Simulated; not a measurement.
# InTe4P: a trial structure relaxed, part 3 of 3

Aim: relax InTe4P from this start, RbAlF4 type (P4/mmm, No. 123), and see where it ends.

DFT PBE, scalar-relativistic, plane waves, PAW.

**4. The relaxation**

File input.yaml:

```yaml
crystal:
  lattice:
    - [5.2694369397, 0.0, 0.0]
    - [0.0, 5.2694369397, 0.0]
    - [0.0, 0.0, 8.1134157318]
  atoms:
    - { symbol: In, position: [0.5, 0.5, 0.5] }
    - { symbol: Te, position: [0.5, 0.0, 0.0] }
    - { symbol: Te, position: [0.0, 0.5, 0.0] }
    - { symbol: Te, position: [0.0, 0.0, 0.3256996208] }
    - { symbol: Te, position: [0.0, 0.0, 0.6743003792] }
    - { symbol: P, position: [0.0, 0.0, 0.0] }
basis:
  ecutwfc: 420
kpoints:
  mp_grid: { grid: [8, 8, 6] }
hamiltonian:
  xc: pbe
scf:
  occupations: { method: gaussian, width: 0.1 }
output:
  forces: true
  stress: true
  eigenvalues: true
relax:
  adjacent_minimum: "off"
  f_tol: 0.01
  max_steps: 80
  cell: { stress_tol: 0.05 }
```

The run is started by

```bash
$ dft run input.yaml --threads 1 --pin off --max-ram 2560MiB --backend cpu --events-out ev --progress --plain --runs-dir out
```

The log of the run:

```text
Warning: RAYON_NUM_THREADS=1 ignored (pool sized by the plan → 1); use --threads N
[... 10 set-up lines as earlier in the session ...]
Crystal: 6 atoms, lattice volume = 225.285 Å³
Basis set: ecut = 420 eV, 4411 PW (Γ), exchange–correlation on 72×72×120 points (8 copies of the dense FFT grid, shifted against one another)
Bands: 50, of which v1, the nominal top of the filled ones, is band 41 counted from 1 (40 counted from 0)
[... 1 set-up line as earlier in the session ...]
Space group: P4/mmm (ITA 123), of the structure as read, at distance tolerance 6.1e-5 Å
k-points: 60 of 384
[... 10 set-up lines as earlier in the session ...]
SCF iter   1: F=—  HF=-34270.871396 eV  |F-HF|=—  |Δ(HF+E_count)|=         —  Δρ=3.63e-3  dr2=8.56e-2  ethr=1.77e-3  ⟨swp⟩=9.8  Hψ=13243  notcnv=0  defer=6
preconditioner: auto → LDOS  [metal: Δε(μ)=0.001 eV  Ē_g=10.148 eV  σ=0.100 eV  W_gap=0.01  n_scr=44 (ndim 8)  ℏωp=16.0 eV  f_vac=0.084  D(μ)=6.32/eV (n_scr^D=36)  β→1.0]
SCF iter   2: F=—  HF=-34270.854439 eV  |F-HF|=—  |Δ(HF+E_count)|=   1.70e-2  Δρ=2.46e-3  dr2=2.81e-2  ethr=1.04e-4  ⟨swp⟩=3.1  Hψ=6886  notcnv=0  defer=116
SCF iter   3: F=—  HF=-34270.850284 eV  |F-HF|=—  |Δ(HF+E_count)|=   4.15e-3  Δρ=4.96e-4  dr2=1.95e-3  ethr=3.43e-5  ⟨swp⟩=2.0  Hψ=3708  notcnv=0  defer=116
SCF iter   4: F=—  HF=-34270.850164 eV  |F-HF|=—  |Δ(HF+E_count)|=   1.20e-4  Δρ=2.14e-4  dr2=9.36e-5  ethr=2.38e-6  ⟨swp⟩=2.3  Hψ=4445  notcnv=0  defer=116
SCF iter   5: F=—  HF=-34270.850061 eV  |F-HF|=—  |Δ(HF+E_count)|=   1.03e-4  Δρ=7.74e-5  dr2=3.01e-5  ethr=1.14e-7  ⟨swp⟩=2.0  Hψ=5359  notcnv=0  defer=116
SCF iter   6: F=—  HF=-34270.850058 eV  |F-HF|=—  |Δ(HF+E_count)|=   3.25e-6  Δρ=3.31e-5  dr2=8.09e-6  ethr=3.67e-8  ⟨swp⟩=2.0  Hψ=5325  notcnv=0  defer=116
SCF iter   7: F=—  HF=-34270.850057 eV  |F-HF|=—  |Δ(HF+E_count)|=   8.09e-7  Δρ=1.39e-5  dr2=2.14e-6  ethr=9.86e-9  ⟨swp⟩=2.0  Hψ=5293  notcnv=0  defer=116
SCF iter   8: F=-34270.850057 eV  HF=-34270.850057 eV  |F-HF|=2.19e-8  |Δ(HF+E_count)|=   1.41e-7  Δρ=3.48e-6  dr2=3.71e-8  ethr=1.22e-10  ⟨swp⟩=11.6  Hψ=14327  notcnv=0
SCF 1 converged in 8 iterations: F = -34270.850057 eV  dr2 = 3.71e-8
relax step   1: F+E_penalty+E_count = -34270.85005701 eV  Δ(F+E_penalty+E_count) = +0.000e0 eV  max|allowed force component| = 5.821e-2 eV/Å  Δτ_max = 0.0000 Å  P = +0.470 GPa  Ω = 225.285 Å³  (8 SCF iters, dr2 threshold 1.00e-7 eV, accepted)
Crystal: 6 atoms, lattice volume = 228.091 Å³
Basis set: ecut = 420 eV, 4451 PW (Γ), exchange–correlation on 72×72×120 points (8 copies of the dense FFT grid, shifted against one another)
[... 2 set-up lines as earlier in the session ...]
iter 1 solved again at ethr=1.45e-5 eV; its pass at ethr=3.10e-3 eV (dr2=1.19e-2 eV) is discarded
SCF iter   1: F=—  HF=-34270.861358 eV  |F-HF|=—  |Δ(HF+E_count)|=         —  Δρ=9.00e-4  dr2=1.18e-2  ethr=1.45e-5  ⟨swp⟩=2.0  Hψ=14425  notcnv=0
preconditioner: auto → LDOS  [metal: Δε(μ)=0.005 eV  Ē_g=10.093 eV  σ=0.100 eV  W_gap=0.03  n_scr=46 (ndim 8)  ℏωp=15.9 eV  f_vac=0.080  D(μ)=7.45/eV (n_scr^D=50)  β→1.0]
SCF iter   2: F=—  HF=-34270.860065 eV  |F-HF|=—  |Δ(HF+E_count)|=   1.29e-3  Δρ=3.65e-4  dr2=1.09e-3  ethr=1.44e-5  ⟨swp⟩=1.2  Hψ=3037  notcnv=0
SCF iter   3: F=—  HF=-34270.859940 eV  |F-HF|=—  |Δ(HF+E_count)|=   1.26e-4  Δρ=1.60e-4  dr2=2.43e-4  ethr=1.33e-6  ⟨swp⟩=1.7  Hψ=3158  notcnv=0
SCF iter   4: F=—  HF=-34270.859823 eV  |F-HF|=—  |Δ(HF+E_count)|=   1.17e-4  Δρ=4.69e-5  dr2=9.44e-6  ethr=2.97e-7  ⟨swp⟩=1.7  Hψ=3327  notcnv=0
SCF iter   5: F=—  HF=-34270.859821 eV  |F-HF|=—  |Δ(HF+E_count)|=   1.64e-6  Δρ=1.87e-5  dr2=1.06e-6  ethr=1.15e-8  ⟨swp⟩=2.4  Hψ=5416  notcnv=0
SCF iter   6: F=-34270.859821 eV  HF=-34270.859821 eV  |F-HF|=3.59e-8  |Δ(HF+E_count)|=   2.78e-7  Δρ=5.38e-6  dr2=8.42e-8  ethr=7.32e-10  ⟨swp⟩=8.0  Hψ=12641  notcnv=0
SCF 2 converged in 6 iterations: F = -34270.859821 eV  dr2 = 8.42e-8
relax step   2: F+E_penalty+E_count = -34270.85982082 eV  Δ(F+E_penalty+E_count) = -9.764e-3 eV  max|allowed force component| = 1.461e-1 eV/Å  Δτ_max = 0.0113 Å  P = -0.000 GPa  Ω = 228.091 Å³  energy of the carried Pulay correction = -3.852e-4 eV  (6 SCF iters, dr2 threshold 6.00e-7 eV, accepted)
Crystal: 6 atoms, lattice volume = 228.521 Å³
iter 1 solved again at ethr=4.66e-7 eV; its pass at ethr=3.10e-3 eV (dr2=3.82e-4 eV) is discarded
SCF iter   1: F=—  HF=-34270.862598 eV  |F-HF|=—  |Δ(HF+E_count)|=         —  Δρ=3.52e-4  dr2=3.87e-4  ethr=4.66e-7  ⟨swp⟩=3.0  Hψ=14170  notcnv=0
preconditioner: auto → LDOS  [metal: Δε(μ)=0.015 eV  Ē_g=10.086 eV  σ=0.100 eV  W_gap=0.08  n_scr=46 (ndim 8)  ℏωp=15.9 eV  f_vac=0.080  D(μ)=7.16/eV (n_scr^D=46)  β→1.0]
SCF iter   2: F=—  HF=-34270.862441 eV  |F-HF|=—  |Δ(HF+E_count)|=   1.57e-4  Δρ=1.25e-4  dr2=8.75e-5  ethr=4.66e-7  ⟨swp⟩=2.0  Hψ=5347  notcnv=0
SCF iter   3: F=—  HF=-34270.862435 eV  |F-HF|=—  |Δ(HF+E_count)|=   6.01e-6  Δρ=7.95e-5  dr2=2.14e-5  ethr=1.07e-7  ⟨swp⟩=2.0  Hψ=5339  notcnv=0
SCF iter   4: F=—  HF=-34270.862428 eV  |F-HF|=—  |Δ(HF+E_count)|=   6.37e-6  Δρ=1.90e-5  dr2=2.32e-6  ethr=2.61e-8  ⟨swp⟩=2.0  Hψ=5326  notcnv=0
SCF iter   5: F=—  HF=-34270.862428 eV  |F-HF|=—  |Δ(HF+E_count)|=   3.24e-7  Δρ=8.49e-6  dr2=6.52e-7  ethr=7.32e-10  ⟨swp⟩=7.4  Hψ=12154  notcnv=0
SCF iter   6: F=-34270.862428 eV  HF=-34270.862428 eV  |F-HF|=9.54e-9  |Δ(HF+E_count)|=   7.70e-8  Δρ=1.40e-6  dr2=1.22e-8  ethr=7.32e-10  ⟨swp⟩=4.2  Hψ=9128  notcnv=0
SCF 3 converged in 6 iterations: F = -34270.862428 eV  dr2 = 1.22e-8
relax step   3: F+E_penalty+E_count = -34270.86242778 eV  Δ(F+E_penalty+E_count) = -2.607e-3 eV  max|allowed force component| = 4.119e-2 eV/Å  Δτ_max = 0.0135 Å  P = -0.041 GPa  Ω = 228.521 Å³  energy of the carried Pulay correction = -4.438e-4 eV  (6 SCF iters, dr2 threshold 6.00e-7 eV, accepted)
Crystal: 6 atoms, lattice volume = 228.847 Å³
iter 1 solved again at ethr=2.36e-7 eV; its pass at ethr=3.10e-3 eV (dr2=1.93e-4 eV) is discarded
SCF iter   1: F=—  HF=-34270.862826 eV  |F-HF|=—  |Δ(HF+E_count)|=         —  Δρ=1.83e-4  dr2=1.68e-4  ethr=2.36e-7  ⟨swp⟩=3.0  Hψ=13810  notcnv=0
preconditioner: auto → LDOS  [metal: Δε(μ)=0.026 eV  Ē_g=10.080 eV  σ=0.100 eV  W_gap=0.14  n_scr=46 (ndim 8)  ℏωp=15.9 eV  f_vac=0.081  D(μ)=7.22/eV (n_scr^D=50)  β→1.0]
SCF iter   2: F=—  HF=-34270.862807 eV  |F-HF|=—  |Δ(HF+E_count)|=   1.97e-5  Δρ=6.38e-5  dr2=1.28e-5  ethr=2.05e-7  ⟨swp⟩=2.0  Hψ=3678  notcnv=0
SCF iter   3: F=—  HF=-34270.862715 eV  |F-HF|=—  |Δ(HF+E_count)|=   9.17e-5  Δρ=4.08e-5  dr2=6.11e-6  ethr=1.56e-8  ⟨swp⟩=2.8  Hψ=5502  notcnv=0
SCF iter   4: F=—  HF=-34270.862713 eV  |F-HF|=—  |Δ(HF+E_count)|=   1.60e-6  Δρ=1.24e-5  dr2=6.52e-7  ethr=7.45e-9  ⟨swp⟩=2.0  Hψ=5303  notcnv=0
SCF iter   5: F=-34270.862713 eV  HF=-34270.862713 eV  |F-HF|=2.97e-8  |Δ(HF+E_count)|=   1.50e-7  Δρ=2.87e-6  dr2=3.56e-8  ethr=1.29e-10  ⟨swp⟩=7.0  Hψ=11814  notcnv=0
SCF 4 converged in 5 iterations: F = -34270.862713 eV  dr2 = 3.56e-8
relax step   4: F+E_penalty+E_count = -34270.86271315 eV  Δ(F+E_penalty+E_count) = -2.854e-4 eV  max|allowed force component| = 4.162e-3 eV/Å  Δτ_max = 0.0057 Å  P = -0.078 GPa  Ω = 228.847 Å³  energy of the carried Pulay correction = -4.881e-4 eV  (5 SCF iters, dr2 threshold 1.06e-7 eV, accepted)
Crystal: 6 atoms, lattice volume = 228.148 Å³
iter 1 solved again at ethr=7.30e-7 eV; its pass at ethr=3.10e-3 eV (dr2=5.98e-4 eV) is discarded
SCF iter   1: F=—  HF=-34270.863290 eV  |F-HF|=—  |Δ(HF+E_count)|=         —  Δρ=1.85e-4  dr2=5.15e-4  ethr=7.30e-7  ⟨swp⟩=2.9  Hψ=13429  notcnv=0
preconditioner: auto → LDOS  [metal: Δε(μ)=0.017 eV  Ē_g=10.088 eV  σ=0.100 eV  W_gap=0.09  n_scr=46 (ndim 8)  ℏωp=15.9 eV  f_vac=0.080  D(μ)=7.25/eV (n_scr^D=50)  β→1.0]
SCF iter   2: F=—  HF=-34270.863230 eV  |F-HF|=—  |Δ(HF+E_count)|=   6.09e-5  Δρ=9.28e-5  dr2=3.36e-5  ethr=6.28e-7  ⟨swp⟩=2.0  Hψ=3348  notcnv=0
SCF iter   3: F=—  HF=-34270.863124 eV  |F-HF|=—  |Δ(HF+E_count)|=   1.06e-4  Δρ=6.37e-5  dr2=2.45e-5  ethr=4.09e-8  ⟨swp⟩=2.2  Hψ=5385  notcnv=0
SCF iter   4: F=—  HF=-34270.863133 eV  |F-HF|=—  |Δ(HF+E_count)|=   9.05e-6  Δρ=1.84e-5  dr2=1.67e-6  ethr=2.98e-8  ⟨swp⟩=2.0  Hψ=5308  notcnv=0
SCF iter   5: F=—  HF=-34270.863133 eV  |F-HF|=—  |Δ(HF+E_count)|=   3.53e-7  Δρ=4.46e-6  dr2=1.03e-7  ethr=2.03e-9  ⟨swp⟩=2.0  Hψ=5350  notcnv=0
SCF iter   6: F=-34270.863132 eV  HF=-34270.863132 eV  |F-HF|=1.55e-9  |Δ(HF+E_count)|=   6.72e-9  Δρ=1.43e-6  dr2=5.99e-9  ethr=4.00e-11  ⟨swp⟩=6.9  Hψ=12125  notcnv=0
SCF 5 converged in 6 iterations: F = -34270.863132 eV  dr2 = 5.99e-9
relax step   5: F+E_penalty+E_count = -34270.86313249 eV  Δ(F+E_penalty+E_count) = -4.193e-4 eV  max|allowed force component| = 3.341e-3 eV/Å  Δτ_max = 0.0024 Å  P = +0.006 GPa  Ω = 228.148 Å³  energy of the carried Pulay correction = -3.929e-4 eV  (6 SCF iters, dr2 threshold 3.28e-8 eV, accepted)
Initial wavefunctions: pseudopotential atomic-orbital guess (no wavefunctions were taken with the density)
iter 1 solved again at ethr=5.07e-7 eV; its pass at ethr=3.10e-3 eV (dr2=4.16e-4 eV) is discarded
SCF iter   1: F=—  HF=-34270.862147 eV  |F-HF|=—  |Δ(HF+E_count)|=         —  Δρ=1.45e-4  dr2=1.20e-6  ethr=5.07e-7  ⟨swp⟩=4.0  Hψ=20724  notcnv=0
preconditioner: auto → LDOS  [metal: Δε(μ)=0.020 eV  Ē_g=10.087 eV  σ=0.100 eV  W_gap=0.11  n_scr=46 (ndim 8)  ℏωp=15.9 eV  f_vac=0.080  D(μ)=7.17/eV (n_scr^D=46)  β→1.0]
SCF iter   2: F=—  HF=-34270.863539 eV  |F-HF|=—  |Δ(HF+E_count)|=   1.39e-3  Δρ=5.40e-6  dr2=8.38e-8  ethr=1.47e-9  ⟨swp⟩=3.0  Hψ=5866  notcnv=0
SCF iter   3: F=—  HF=-34270.863539 eV  |F-HF|=—  |Δ(HF+E_count)|=   2.02e-9  Δρ=2.31e-6  dr2=1.64e-8  ethr=1.02e-10  ⟨swp⟩=2.0  Hψ=5494  notcnv=0
SCF iter   4: F=—  HF=-34270.863539 eV  |F-HF|=—  |Δ(HF+E_count)|=   2.24e-8  Δρ=1.03e-6  dr2=3.43e-9  ethr=2.00e-11  ⟨swp⟩=2.0  Hψ=5351  notcnv=0
SCF iter   5: F=—  HF=-34270.863539 eV  |F-HF|=—  |Δ(HF+E_count)|=   1.72e-9  Δρ=4.49e-7  dr2=5.24e-10  ethr=4.19e-12  ⟨swp⟩=2.0  Hψ=5344  notcnv=0
SCF iter   6: F=—  HF=-34270.863539 eV  |F-HF|=—  |Δ(HF+E_count)|=  7.20e-10  Δρ=1.10e-7  dr2=6.18e-11  ethr=1.00e-12  ⟨swp⟩=2.0  Hψ=5304  notcnv=0
SCF iter   7: F=-34270.863539 eV  HF=-34270.863539 eV  |F-HF|=7.28e-12  |Δ(HF+E_count)|=  2.18e-11  Δρ=4.20e-8  dr2=6.84e-12  ethr=1.00e-12  ⟨swp⟩=7.1  Hψ=11508  notcnv=0
SCF 6 converged in 7 iterations: F = -34270.863539 eV  dr2 = 6.84e-12
relax step   6: F+E_penalty+E_count = -34270.86353910 eV  Δ(F+E_penalty+E_count) = -4.066e-4 eV  max|allowed force component| = 3.268e-3 eV/Å  Δτ_max = 0.0000 Å  P = +0.006 GPa  Ω = 228.148 Å³  stress off target by 2.31e-2 GPa  SCF on the basis re-selected at this cell (its energy is not comparable with the rows above)  (7 SCF iters)
basis re-selected at this cell: Δ(F+E_penalty+E_count) = -4.066e-4 eV, ΔP = -0.000 GPa vs the last step (what re-selecting the basis moved, of the pressure what is left beyond the Pulay correction that the steps carried, after the strain that the cell walked since its last selection, with what the two solves' SCF thresholds leave and, on support functions, any second-order correction that the steps lacked; it is no measure of the basis error at this ecutwfc). This SCF's stress stands 2.31e-2 GPa from its target on what of the cell is left free (relax.cell.stress_tol is 5.00e-2 GPa) and its largest allowed force component is 3.27e-3 eV/Å (relax.f_tol is 1.00e-2 eV/Å): within both
SCF converged after 7 iterations
Free energy (F): -34270.863539 eV
Harris-Foulkes:  -34270.863539 eV  (|F-HF|=7.28e-12)
Internal energy: -34270.827710 eV  (E = F + TS)
E sigma→0 (E₀):  -34270.845625 eV
Entropy (-TS):   -0.035829 eV (-5.971 meV/atom)
Fermi energy:    5.726034 eV
--- Per-component energies (eV) ---
  E_band       = -1299.473827
  E_kinetic    = 1025.927438
  E_local      = -7762.370235  (includes V_loc(G=0)·N_el)
  E_nonlocal   = -842.244301
  E_hartree    = 4335.255749
  E_xc         = -770.862355
  E_vxc        = -571.572252  (∫ρ·V_xc dr)
  E_paw        = -23366.687345  (= ΣΔE_a)
  E_vpaw       = -1819.725455  (= ΣTr[D̂ρ^β])
  E_aug_tail   = -0.000626  (compensation charges beyond the density's cutoff)
  E_ewald      = -6889.846035
  E_smearing   = -0.035829  (= −TS)
  E_closure    = 0.000000  (closes the sum)
  Σ components = -34270.863539   (vs F -34270.863539, Δ=0.00e0)
--- Forces (eV/Å), atoms counted from 1 ---
  atom   1  In    -0.00000000    -0.00000000     0.00000000
  atom   2  Te     0.00000000    -0.00000000     0.00000000
  atom   3  Te     0.00000000     0.00000000     0.00000000
  atom   4  Te    -0.00000000     0.00000000    -0.00326770
  atom   5  Te     0.00000000    -0.00000000     0.00326770
  atom   6  P      0.00000000     0.00000000     0.00000000
  max |Σ_I F_I| component: 4.34e-19 eV/Å
--- Stress (GPa, compression-positive) ---
       -0.003115       0.000000       0.000000
        0.000000      -0.003115       0.000000
        0.000000       0.000000       0.023083
  P = ⅓ Tr σ = 0.0056 GPa (0.056 kbar)
--- Band table (eV; the first three rows and the last of 60) ---
  k-point 0: bands = ["-31.0288", "-31.0201", "-31.0077", "-30.9809", "-30.9809", "-30.9623", "-30.9466", "-30.9126", "-30.9126", "-30.9053", "-30.8827", "-30.8827", "-30.8355", "-30.8355", "-30.8347", "-30.8299", "-30.7593", "-30.7582", "-30.7566", "-30.7556", "-8.8461", "-8.8393", "-8.8393", "-8.8335", "-8.8296", "-7.7740", "-5.3652", "-4.4147", "-4.1941", "-1.8724", "-0.0793", "-0.0793", "1.7784", "2.3002", "3.3442", "3.9519", "3.9519", "4.9962", "4.9962", "5.0366", "5.0837", "5.4454", "5.4454", "8.3990", "9.2295", "9.2295", "9.8594", "10.1186", "10.8796", "11.5549"]
  k-point 1: bands = ["-31.0287", "-31.0201", "-31.0078", "-30.9809", "-30.9809", "-30.9623", "-30.9466", "-30.9126", "-30.9126", "-30.9053", "-30.8827", "-30.8827", "-30.8355", "-30.8355", "-30.8347", "-30.8299", "-30.7593", "-30.7582", "-30.7566", "-30.7555", "-8.8461", "-8.8393", "-8.8393", "-8.8335", "-8.8296", "-7.7598", "-5.5217", "-4.2170", "-4.1941", "-1.8090", "-0.0755", "-0.0755", "1.4440", "1.8384", "3.8383", "3.8383", "4.1499", "5.0308", "5.1723", "5.1723", "5.3083", "5.4469", "5.4469", "8.1575", "9.1692", "9.1692", "9.9682", "10.1247", "10.8152", "11.0596"]
  k-point 2: bands = ["-31.0285", "-31.0201", "-31.0080", "-30.9809", "-30.9809", "-30.9623", "-30.9466", "-30.9124", "-30.9124", "-30.9054", "-30.8828", "-30.8828", "-30.8355", "-30.8355", "-30.8347", "-30.8299", "-30.7593", "-30.7583", "-30.7566", "-30.7555", "-8.8461", "-8.8393", "-8.8393", "-8.8335", "-8.8296", "-7.7298", "-5.7471", "-4.1941", "-3.9090", "-1.6194", "-0.0680", "-0.0680", "0.5452", "1.7769", "3.6689", "3.6689", "4.8618", "5.0194", "5.4471", "5.4471", "5.4832", "5.4832", "6.2550", "7.7256", "9.0250", "9.0250", "9.3486", "10.1371", "10.2469", "10.8373"]
  k-point 59: bands = ["-31.0240", "-31.0240", "-31.0084", "-30.9818", "-30.9793", "-30.9544", "-30.9544", "-30.9126", "-30.9126", "-30.9054", "-30.8830", "-30.8830", "-30.8367", "-30.8343", "-30.8320", "-30.8320", "-30.7593", "-30.7582", "-30.7566", "-30.7555", "-8.8434", "-8.8402", "-8.8402", "-8.8362", "-8.8288", "-6.4562", "-5.7137", "-5.2797", "-5.2797", "-3.0281", "0.5501", "1.8097", "2.4099", "2.4099", "2.4189", "4.7209", "4.7209", "5.0059", "5.0653", "5.0653", "5.7784", "5.7784", "6.2771", "7.0908", "7.8014", "7.8474", "8.2402", "9.0723", "9.0723", "10.3320"]
--- Relaxed structure (5 steps of the walk, 5 accepted, 1 SCFs on fresh bases) ---
  F+E_penalty+E_count = -34270.86353910 eV   max|allowed force component| = 3.268e-3 eV/Å   (the final SCF, on the basis selected at the relaxed cell)
  cell:  # Å, volume = 228.1479 Å³
    - [5.258436394887299, 2.501796066082061e-34, -2.7519616754181688e-33]
    - [2.501796066082061e-34, 5.258436394887299, 8.078716463389987e-34]
    - [-4.622437372787187e-33, 1.2438897361688828e-33, 8.250936096531337]
  atoms:
    - { symbol: In, position: [0.5, 0.5, 0.5] }
    - { symbol: Te, position: [0.5, 7.00999649544009e-35, 8.561607318152397e-36] }
    - { symbol: Te, position: [-6.856872012192306e-34, 0.5, 7.727082417105038e-37] }
    - { symbol: Te, position: [5.175404681064248e-34, -5.211097191111271e-35, 0.3269651628447052] }
    - { symbol: Te, position: [5.312448251941904e-34, -5.211097191111272e-35, 0.6730348371552949] }
    - { symbol: P, position: [2.5877412493058957e-35, 3.283705079330388e-36, -2.009041428447315e-36] }
```

Run time: 4.1 min. Hardware: 1 thread of Arm Neoverse V1, shared host; peak memory 0.77 GiB.

Relaxation path:

| step | energy from step 1 (eV/cell) | largest force component (eV/Å) | pressure (GPa) | volume (Å³) |
| --- | --- | --- | --- | --- |
| 1 | 0.0000 | 0.0582 | 0.47 | 225.28 |
| 2 | -0.0098 | 0.1461 | 0.00 | 228.09 |
| 3 | -0.0124 | 0.0412 | -0.04 | 228.52 |
| 4 | -0.0127 | 0.0042 | -0.08 | 228.85 |
| 5 | -0.0131 | 0.0033 | 0.01 | 228.15 |
| 6 | -0.0135 | 0.0033 | 0.01 | 228.15 |

Step 1 is the start. Step 6 repeats the geometry before it on a plane-wave basis chosen anew for that cell, so its energy need not be comparable with the rows above.

|  | before | after | change |
| --- | --- | --- | --- |
| a (Å) | 5.269 | 5.258 | -0.2 % |
| b (Å) | 5.269 | 5.258 | -0.2 % |
| c (Å) | 8.113 | 8.251 | +1.7 % |
| volume (Å³/atom) | 37.55 | 38.02 | +1.3 % |
| shortest distance (Å) | 2.635 | 2.629 | -0.2 % |
| space group (0.01 Å) | P4/mmm | P4/mmm | same |

Forces and stress were held to the start's 16 operations: a distortion of lower symmetry was not tested.

**5. Changing settings: dispersion d3bj, preconditioner ldos**

File input.yaml:

```yaml
crystal:
  lattice:
    - [5.2584363949, 0.0, 0.0]
    - [0.0, 5.2584363949, 0.0]
    - [0.0, 0.0, 8.2509360965]
  atoms:
    - { symbol: In, position: [0.5, 0.5, 0.5] }
    - { symbol: Te, position: [0.5, 0.0, 0.0] }
    - { symbol: Te, position: [0.0, 0.5, 0.0] }
    - { symbol: Te, position: [0.0, 0.0, 0.3269651628] }
    - { symbol: Te, position: [0.0, 0.0, 0.6730348372] }
    - { symbol: P, position: [0.0, 0.0, 0.0] }
basis:
  ecutwfc: 420
kpoints:
  mp_grid: { grid: [8, 8, 6] }
hamiltonian:
  xc: pbe
  dispersion: d3bj
scf:
  occupations: { method: gaussian, width: 0.1 }
  mixing: { preconditioner: ldos }
output:
  forces: true
  eigenvalues: true
  stress: true
```

The run is started by

```bash
$ dft run input.yaml --threads 1 --pin off --max-ram 2560MiB --backend cpu --events-out ev --progress --plain --runs-dir out
```

The log of the run, cut to the lines that bear on the results:

```text
Warning: RAYON_NUM_THREADS=1 ignored (pool sized by the plan → 1); use --threads N
[...]
[... 5 set-up lines as earlier in the session ...]
[...]
Crystal: 6 atoms, lattice volume = 228.148 Å³
[...]
  atom   3  Te     0.00000000     0.00000000     0.00000000
  atom   4  Te     0.00000000     0.00000000    -0.03643479
  atom   5  Te     0.00000000     0.00000000     0.03643479
  atom   6  P     -0.00000000     0.00000000     0.00000000
[...]
--- Stress (GPa, compression-positive) ---
       -1.403914       0.000000       0.000000
        0.000000      -1.403914       0.000000
        0.000000       0.000000      -1.491585
  P = ⅓ Tr σ = -1.4331 GPa (-14.331 kbar)
--- Band table (eV; the first three rows and the last of 60) ---
[...]
```

Wall time 38 s (1 thread of Arm Neoverse V1, shared host); peak memory 0.74 GiB.

```tsv
run	ending	energy change	pressure (GPa)	gap (eV)	force (eV/Å)	cycles	time
step 4	converged	0	0.0	0.00	0.00	-	4.1 min
variant	converged	-357.4 meV/atom (offset of the dispersion model)	-1.4	0.00	0.04	8	38 s
```

Changing the dispersion term and mixing moves the energy by -357.4 meV/atom, and the pressure goes from 0.0 to -1.4 GPa and the largest force goes from 0.00 to 0.04 eV/Å. Mixing only sets the path, so the shift comes from the other change. The dispersion term adds attraction between atoms and pulls the pressure down.

**6. Results**

The summary covers parts 1 to 3. Changes of volume or cell count from the first structure of part 1.

Formation energies count from the elements, computed with the same settings in runs not shown here.

```
                          quantity                                                                      value
                              cell  a = 5.258 Å, b = 5.258 Å, c = 8.251 Å, α = 90.00°, β = 90.00°, γ = 90.00°
                       space group                                                           P4/mmm (No. 123)
                            volume                                                              38.02 Å³/atom
                   gap on the mesh                                                               none (metal)
formation energy from the elements                                                             +0.418 eV/atom
```

The space group stayed P4/mmm, and from the first guess the volume went from 26.58 to 38.02 Å³/atom. The formation energy of +0.42 eV/atom is positive, so the elements lie lower than this structure; another structure of the compound can lie lower. Spin-orbit coupling is left out for Te.
